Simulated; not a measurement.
**KSb2MoF6 (element-swapped structure): how the settings move a single-point run**

Question: which choices in the input matter for KSb2MoF6 (element-swapped structure)?

Method: reference: DFT PBEsol, plane waves, PAW, scalar-relativistic, no spin polarisation.

## 1. The system as given

The structure is cubic, space group Fm-3m (No. 225). Conventional cell: a = 8.979 Å, b = 8.979 Å, c = 8.979 Å, α = 90.00°, β = 90.00°, γ = 90.00°. F (site symmetry 4mm) has 1 Mo at 2.04 Å and 1 K at 2.45 Å as nearest neighbours. K (site symmetry m-3m) is surrounded by 6 F at 2.45 Å. Sb (site symmetry -43m) is surrounded by 12 F at 3.18 Å. Around Mo (site symmetry m-3m) lie 6 F at 2.04 Å.

As a file:

```
CELL_PARAMETERS angstrom
0.00000 4.48931 4.48931
4.48931 0.00000 4.48931
4.48931 4.48931 0.00000
ATOMIC_POSITIONS crystal
F 0.77300 0.22700 0.22700
F 0.22700 0.77300 0.22700
F 0.22700 0.77300 0.77300
F 0.77300 0.22700 0.77300
F 0.22700 0.22700 0.77300
F 0.77300 0.77300 0.22700
K 0.50000 0.50000 0.50000
Sb 0.25000 0.25000 0.25000
Sb 0.75000 0.75000 0.75000
Mo 0.00000 0.00000 0.00000
```

## 2. Reference

input.yaml

```yaml
crystal:
  lattice:
    - [0.0, 4.489311, 4.489311]
    - [4.489311, 0.0, 4.489311]
    - [4.489311, 4.489311, 0.0]
  atoms:
    - { symbol: F, position: [0.773, 0.227, 0.227] }
    - { symbol: F, position: [0.227, 0.773, 0.227] }
    - { symbol: F, position: [0.227, 0.773, 0.773] }
    - { symbol: F, position: [0.773, 0.227, 0.773] }
    - { symbol: F, position: [0.227, 0.227, 0.773] }
    - { symbol: F, position: [0.773, 0.773, 0.227] }
    - { symbol: K, position: [0.5, 0.5, 0.5] }
    - { symbol: Sb, position: [0.25, 0.25, 0.25] }
    - { symbol: Sb, position: [0.75, 0.75, 0.75] }
    - { symbol: Mo, position: [0.0, 0.0, 0.0] }
  symmetry: { tolerance: 0.0003 }
kpoints:
  mp_grid: { grid: [4, 4, 4], shift: [0, 0, 0] }
magnetization:
  spin_polarized: false
scf:
  occupations: { method: fermi_dirac, width: 0.0584 }
hamiltonian:
  pseudopotentials: { kind: paw }
  xc: pbesol
basis:
  ecutwfc: 420
output:
  forces: true
  stress: true
  eigenvalues: true
  write_density: true
  write_potential: true
  elf: true
  volumetric_format: npy
```

Command:

```
$ dft run input.yaml --threads 1 --pin off --max-ram 2560MiB --backend cpu --events-out ev --progress --plain --runs-dir out
```

Standard output (excerpt; [...] marks lines left out):

```text
Warning: RAYON_NUM_THREADS=1 ignored (pool sized by the plan → 1); use --threads N
[...]
Pseudopotentials: kind: paw
Pseudopotential: F, paw, valence charge 7, recommended cutoff 420 eV (normal), F.paw
Pseudopotential: K, paw, valence charge 9, recommended cutoff 420 eV (normal), K.paw
Pseudopotential: Sb, paw, valence charge 15, recommended cutoff 420 eV (normal), Sb.paw
Pseudopotential: Mo, paw, valence charge 14, recommended cutoff 420 eV (normal), Mo.paw
Functional definition: PBEsol
[...]
Crystal: 10 atoms, lattice volume = 180.954 Å³
Basis set: ecut = 420 eV, 3527 PW (Γ), exchange–correlation on 90×90×90 points (8 copies of the dense FFT grid, shifted against one another)
Bands: 58, of which v1, the nominal top of the filled ones, is band 48 counted from 1 (47 counted from 0)
Symmetry: 48 space group operations
Space group: Fm-3m (ITA 225), of the structure as read, at distance tolerance 1.7e-3 Å
k-points: 8 of 64
[...]
SCF iter   1: F=—  HF=-24029.646357 eV  |F-HF|=—  |Δ(HF+E_count)|=         —  Δρ=2.21e-2  dr2=1.55e0  ethr=1.77e-3  ⟨swp⟩=7.4  Hψ=1790  notcnv=0  defer=3
[...]
SCF iter   9: F=-24029.522840 eV  HF=-24029.522840 eV  |F-HF|=5.12e-9  |Δ(HF+E_count)|=   1.51e-8  Δρ=2.07e-6  dr2=1.01e-8  ethr=1.05e-10  ⟨swp⟩=15.2  Hψ=3004  notcnv=0
[...]
SCF converged after 9 iterations
Free energy (F): -24029.522840 eV
[...]
E sigma→0 (E₀):  -24029.442400 eV
Entropy (-TS):   -0.160881 eV (-16.088 meV/atom)
Fermi energy:    6.699512 eV
[...]
--- Forces (eV/Å), atoms counted from 1 ---
  atom   1  F     -1.91871240     0.00000000    -0.00000000
  atom   2  F     -0.00000000    -1.91871240     0.00000000
  atom   3  F      1.91871240    -0.00000000     0.00000000
  atom   4  F      0.00000000     1.91871240    -0.00000000
  atom   5  F      0.00000000     0.00000000    -1.91871240
  atom   6  F     -0.00000000     0.00000000     1.91871240
  atom   7  K      0.00000000     0.00000000     0.00000000
  atom   8  Sb     0.00000000    -0.00000000     0.00000000
[...]
--- Stress (GPa, compression-positive) ---
       -4.783798       0.000000      -0.000000
        0.000000      -4.783798       0.000000
        0.000000       0.000000      -4.783798
  P = ⅓ Tr σ = -4.7838 GPa (-47.838 kbar)
--- Band table (eV; the first three rows and the last of 8) ---
[...]
```

Wall time 4 s (1 thread of Intel Xeon 6975P-C (Granite Rapids), shared host); peak memory 0.5 GiB.

## 3. A run with other settings

input.yaml, as its differences from that of step 2:

```diff
@@ -18,3 +18,3 @@
 kpoints:
-  mp_grid: { grid: [4, 4, 4], shift: [0, 0, 0] }
+  mp_grid: { grid: [1, 1, 1], shift: [0, 0, 0] }
 magnetization:
@@ -26,2 +26,3 @@
   xc: pbesol
+  hubbard: { sites: [{ species: Mo, l: d, u_eff: 5.0 }], double_counting: amf }
 basis:
@@ -32,5 +33 @@
   eigenvalues: true
-  write_density: true
-  write_potential: true
-  elf: true
-  volumetric_format: npy
```

Command:

```
$ dft run input.yaml --threads 1 --pin off --max-ram 2560MiB --backend cpu --events-out ev --progress --plain --runs-dir out
```

Standard output (excerpt; [...] marks lines left out):

```text
Warning: RAYON_NUM_THREADS=1 ignored (pool sized by the plan → 1); use --threads N
F: projections on atomic orbitals take those of the free atom [He] 2s2 2p5, of charge +0.00 (hamiltonian.pseudopotentials.projection_atoms); the dataset's partial waves leave at most 1.6e-8 of an orbital's norm unspanned inside its sphere
K: projections on atomic orbitals take those of the free atom [Ne] 3s2 3p6 4s1, of charge +0.00 (hamiltonian.pseudopotentials.projection_atoms); the dataset's partial waves leave at most 2.3e-7 of an orbital's norm unspanned inside its sphere
Sb: projections on atomic orbitals take those of the free atom [Kr] 4d10 5s2 5p3, of charge +0.00 (hamiltonian.pseudopotentials.projection_atoms); the dataset's partial waves leave at most 3.6e-6 of an orbital's norm unspanned inside its sphere
[...]
SCF converged after 15 iterations
Free energy (F): -24029.274223 eV
[...]
E sigma→0 (E₀):  -24029.192631 eV
Entropy (-TS):   -0.163184 eV (-16.318 meV/atom)
Fermi energy:    7.189838 eV
[...]
DFT+U double counting: amf (around mean field; hamiltonian.hubbard.double_counting)
--- Forces (eV/Å), atoms counted from 1 ---
  atom   1  F     -2.67886470     0.00000000    -0.00000000
  atom   2  F     -0.00000000    -2.67886470     0.00000000
  atom   3  F      2.67886470    -0.00000000     0.00000000
  atom   4  F     -0.00000000     2.67886470     0.00000000
  atom   5  F     -0.00000000    -0.00000000    -2.67886470
  atom   6  F     -0.00000000    -0.00000000     2.67886470
  atom   7  K      0.00000000     0.00000000     0.00000000
  atom   8  Sb     0.00000000    -0.00000000     0.00000000
[...]
--- Stress (GPa, compression-positive) ---
       -4.539060      -0.000000      -0.000000
       -0.000000      -4.539060      -0.000000
       -0.000000       0.000000      -4.539060
  P = ⅓ Tr σ = -4.5391 GPa (-45.391 kbar)
--- Band table (eV) ---
[...]
Occupation matrices written to <dir>
```

Wall time 2.8 s (1 thread of Intel Xeon 6975P-C (Granite Rapids), shared host); peak memory 0.41 GiB.

## 4. Checking the result

The program finished normally. That alone doesn't make the input a sound one.

Look at the input: kpoints.mp_grid.grid is [1, 1, 1]. Band dispersion is ignored when only one k-point is used.

The way back: set kpoints.mp_grid.grid to [4, 4, 4].

Changing the k-point mesh and Hubbard U moves the energy by +24.9 meV/atom, and the largest force goes from 1.92 to 2.68 eV/Å. The U term adds an energy of its own, so the shift says nothing about which run is better.

## 5. Variant: mp_grid.shift [0.5, 0.5, 0.5], hubbard.sites [{species: Mo, l: d, u_eff: 2.0}], hubbard.double_counting amf

input.yaml, as its differences from that of step 2:

```diff
@@ -18,3 +18,3 @@
 kpoints:
-  mp_grid: { grid: [4, 4, 4], shift: [0, 0, 0] }
+  mp_grid: { grid: [4, 4, 4], shift: [0.5, 0.5, 0.5] }
 magnetization:
@@ -26,2 +26,3 @@
   xc: pbesol
+  hubbard: { sites: [{ species: Mo, l: d, u_eff: 2.0 }], double_counting: amf }
 basis:
@@ -32,5 +33 @@
   eigenvalues: true
-  write_density: true
-  write_potential: true
-  elf: true
-  volumetric_format: npy
```

Command:

```
$ dft run input.yaml --threads 1 --pin off --max-ram 2560MiB --backend cpu --events-out ev --progress --plain --runs-dir out
```

Standard output (excerpt; [...] marks lines left out):

```text
Warning: crystal.symmetry: narrowed to the stabiliser of the k-point mesh — unitary ops 48 → 12; excluded 36 operations that carry a point of the 4×4×4 mesh (shift [0.5, 0.5, 0.5]) off the mesh (the run samples exactly the mesh kpoints.mp_grid names, as under crystal.symmetry.detect: [...]
Warning: RAYON_NUM_THREADS=1 ignored (pool sized by the plan → 1); use --threads N
F: projections on atomic orbitals take those of the free atom [He] 2s2 2p5, of charge +0.00 (hamiltonian.pseudopotentials.projection_atoms); the dataset's partial waves leave at most 1.6e-8 of an orbital's norm unspanned inside its sphere
K: projections on atomic orbitals take those of the free atom [Ne] 3s2 3p6 4s1, of charge +0.00 (hamiltonian.pseudopotentials.projection_atoms); the dataset's partial waves leave at most 2.3e-7 of an orbital's norm unspanned inside its sphere
[...]
SCF converged after 19 iterations
Free energy (F): -24029.620507 eV
[...]
E sigma→0 (E₀):  -24029.542773 eV
Entropy (-TS):   -0.155467 eV (-15.547 meV/atom)
Fermi energy:    6.653295 eV
[...]
DFT+U double counting: amf (around mean field; hamiltonian.hubbard.double_counting)
--- Forces (eV/Å), atoms counted from 1 ---
  atom   1  F     -1.78436909    -0.05950029    -0.05950029
  atom   2  F     -0.05950029    -1.78436909    -0.05950029
  atom   3  F      1.78436909     0.05950029     0.05950029
  atom   4  F      0.05950029     1.78436909     0.05950029
  atom   5  F     -0.05950029    -0.05950029    -1.78436909
  atom   6  F      0.05950029     0.05950029     1.78436909
  atom   7  K      0.00000000    -0.00000000    -0.00000000
  atom   8  Sb    -0.02496939    -0.02496939    -0.02496939
[...]
--- Stress (GPa, compression-positive) ---
       -4.553621      -0.415325      -0.415325
       -0.415325      -4.553621      -0.415325
       -0.415325      -0.415325      -4.553621
  P = ⅓ Tr σ = -4.5536 GPa (-45.536 kbar)
--- Band table (eV; the first three rows and the last of 10) ---
[...]
Occupation matrices written to <dir>
```

Caution: the run may have ended on a state that is not the lowest.

Run time: 27 s. Hardware: 1 thread of Intel Xeon 6975P-C (Granite Rapids), shared host; peak memory 0.58 GiB.

Changing the k-point mesh and Hubbard U moves the energy by -9.8 meV/atom, and the largest force goes from 1.92 to 1.79 eV/Å. The U term adds an energy of its own, so the shift says nothing about which run is better.

## 6. Variant: mp_grid.grid [3, 3, 3]

input.yaml, as its differences from that of step 2:

```diff
@@ -18,3 +18,3 @@
 kpoints:
-  mp_grid: { grid: [4, 4, 4], shift: [0, 0, 0] }
+  mp_grid: { grid: [3, 3, 3], shift: [0, 0, 0] }
 magnetization:
```

Command:

```
$ dft run input.yaml --threads 1 --pin off --max-ram 2560MiB --backend cpu --events-out ev --progress --plain --runs-dir out
```

Standard output (excerpt; [...] marks lines left out):

```text
Warning: RAYON_NUM_THREADS=1 ignored (pool sized by the plan → 1); use --threads N
[...]
[... 6 set-up lines as earlier in the session ...]
[...]
Crystal: 10 atoms, lattice volume = 180.954 Å³
Basis set: ecut = 420 eV, 3527 PW (Γ), exchange–correlation on 90×90×90 points (8 copies of the dense FFT grid, shifted against one another)
Bands: 58, of which v1, the nominal top of the filled ones, is band 48 counted from 1 (47 counted from 0)
[... 2 set-up lines as earlier in the session ...]
[...]
SCF converged after 11 iterations
Free energy (F): -24029.491120 eV
[...]
E sigma→0 (E₀):  -24029.394628 eV
Entropy (-TS):   -0.192984 eV (-19.298 meV/atom)
Fermi energy:    6.658035 eV
[...]
--- Forces (eV/Å), atoms counted from 1 ---
  atom   1  F     -1.92328457     0.00000000     0.00000000
  atom   2  F     -0.00000000    -1.92328457     0.00000000
  atom   3  F      1.92328457    -0.00000000     0.00000000
  atom   4  F     -0.00000000     1.92328457    -0.00000000
  atom   5  F      0.00000000    -0.00000000    -1.92328457
  atom   6  F     -0.00000000    -0.00000000     1.92328457
  atom   7  K      0.00000000     0.00000000    -0.00000000
  atom   8  Sb    -0.00000000     0.00000000     0.00000000
[...]
--- Stress (GPa, compression-positive) ---
       -4.717063      -0.000000      -0.000000
       -0.000000      -4.717063      -0.000000
        0.000000       0.000000      -4.717063
  P = ⅓ Tr σ = -4.7171 GPa (-47.171 kbar)
--- Band table (eV) ---
[...]
```

Run time: 2.5 s. Hardware: 1 thread of Intel Xeon 6975P-C (Granite Rapids), shared host; peak memory 0.48 GiB.

Changing the k-point mesh moves the energy by +3.2 meV/atom. Sampling errors of the energy have no fixed sign. Cost: 11 SCF cycles against 9, 2.5 s against 4 s. These settings are too coarse to quote as the system's properties.

## 7. Changing settings: lower_state_search light, xc lda

input.yaml, as its differences from that of step 2:

```diff
@@ -23,5 +23,6 @@
   occupations: { method: fermi_dirac, width: 0.0584 }
+  lower_state_search: light
 hamiltonian:
   pseudopotentials: { kind: paw }
-  xc: pbesol
+  xc: lda
 basis:
```

Command:

```
$ dft run input.yaml --threads 1 --pin off --max-ram 2560MiB --backend cpu --events-out ev --progress --plain --runs-dir out
```

Standard output (excerpt; [...] marks lines left out):

```text
Warning: RAYON_NUM_THREADS=1 ignored (pool sized by the plan → 1); use --threads N
[...]
[... 5 set-up lines as earlier in the session ...]
Functional definition: SPW92
[...]
Crystal: 10 atoms, lattice volume = 180.954 Å³
Basis set: ecut = 420 eV, 3527 PW (Γ)
Bands: 58, of which v1, the nominal top of the filled ones, is band 48 counted from 1 (47 counted from 0)
[... 2 set-up lines as earlier in the session ...]
k-points: 8 of 64
[...]
SCF converged after 9 iterations
Free energy (F): -23770.636277 eV
[...]
E sigma→0 (E₀):  -23770.555331 eV
Entropy (-TS):   -0.161893 eV (-16.189 meV/atom)
Fermi energy:    6.456545 eV
[...]
--- Forces (eV/Å), atoms counted from 1 ---
  atom   1  F     -2.03808204     0.00000000     0.00000000
  atom   2  F     -0.00000000    -2.03808204    -0.00000000
  atom   3  F      2.03808204    -0.00000000     0.00000000
  atom   4  F      0.00000000     2.03808204     0.00000000
  atom   5  F      0.00000000     0.00000000    -2.03808204
  atom   6  F      0.00000000    -0.00000000     2.03808204
  atom   7  K      0.00000000    -0.00000000     0.00000000
  atom   8  Sb     0.00000000    -0.00000000    -0.00000000
[...]
--- Stress (GPa, compression-positive) ---
       -7.721262       0.000000      -0.000000
        0.000000      -7.721262       0.000000
        0.000000       0.000000      -7.721262
  P = ⅓ Tr σ = -7.7213 GPa (-77.213 kbar)
--- Band table (eV; the first three rows and the last of 8) ---
[...]
```

It took 3.7 s on 1 thread of Intel Xeon 6975P-C (Granite Rapids), shared host; peak memory 0.46 GiB.

A change of functional puts the total energy on another scale; the pressure goes from -4.8 to -7.7 GPa and the largest force goes from 1.92 to 2.04 eV/Å. The search for lower states changed too.

## 8. Comparison

```csv
run,ending,energy change,pressure (GPa),gap (eV),force (eV/Å),cycles,time
reference,converged,0,-4.8,0.00,1.92,9,4 s
"1: mp_grid.grid [1, 1, 1], hubbard.sites [{species: Mo, l: d, u_eff: 5.0}], hubbard.double_counting amf",converged,+24.9 meV/atom (U changed: no physical gain or loss),-4.5,0.00,2.68,15,2.8 s
"2: mp_grid.shift [0.5, 0.5, 0.5], hubbard.sites [{species: Mo, l: d, u_eff: 2.0}], hubbard.double_counting amf",converged,-9.8 meV/atom (U changed: no physical gain or loss),-4.6,0.00,1.79,38,27 s
"3: mp_grid.grid [3, 3, 3]",converged,+3.2 meV/atom,-4.7,0.00,1.92,11,2.5 s
"4: lower_state_search light, xc lda",converged,not comparable,-7.7,0.00,2.04,9,3.7 s
```

Times don't compare one to one where runs were asked for different outputs or read a saved state (see the inputs); cycles may leave out searches for a lower state.

Residual by cycle in the longest SCF loop of each run; runs are numbered as in the table. The quantity is the density residual dr2, in eV.

```csv
cycle,reference,run 1,run 2,run 3,run 4
1,1.55,64.2,81.1,2.51,2.34
3,0.0118,35.4,71.6,0.00618,0.0176
4,1.4e-4,16.8,6.56,0.0122,3.2e-4
6,1.3e-5,7.59,15.9,3.9e-4,2.2e-5
8,2.2e-7,1.49,1.52,7.1e-6,2.4e-7
9,1.0e-8,0.142,0.132,4.0e-6,7.4e-9
11,-,2.2e-4,0.00445,1.9e-9,-
12,-,3.8e-6,0.00162,-,-
14,-,2.1e-7,1.6e-5,-,-
16,-,-,3.3e-6,-,-
17,-,-,4.8e-7,-,-
19,-,-,3.6e-8,-,-
```

«mp_grid.grid [3, 3, 3]» moves the energy by +3.2 meV/atom. A changed U is a change of model: its shifts are not errors of convergence. The reference has no spin polarisation; with Mo present, a magnetic state may lie lower.

Caveats on the reference run: its mesh is coarse for a cell with so small a gap or none; the cell is far from equilibrium (-5 GPa, forces up to 1.9 eV/Å), so its values aren't those of the relaxed material; the structure is made up and not relaxed.
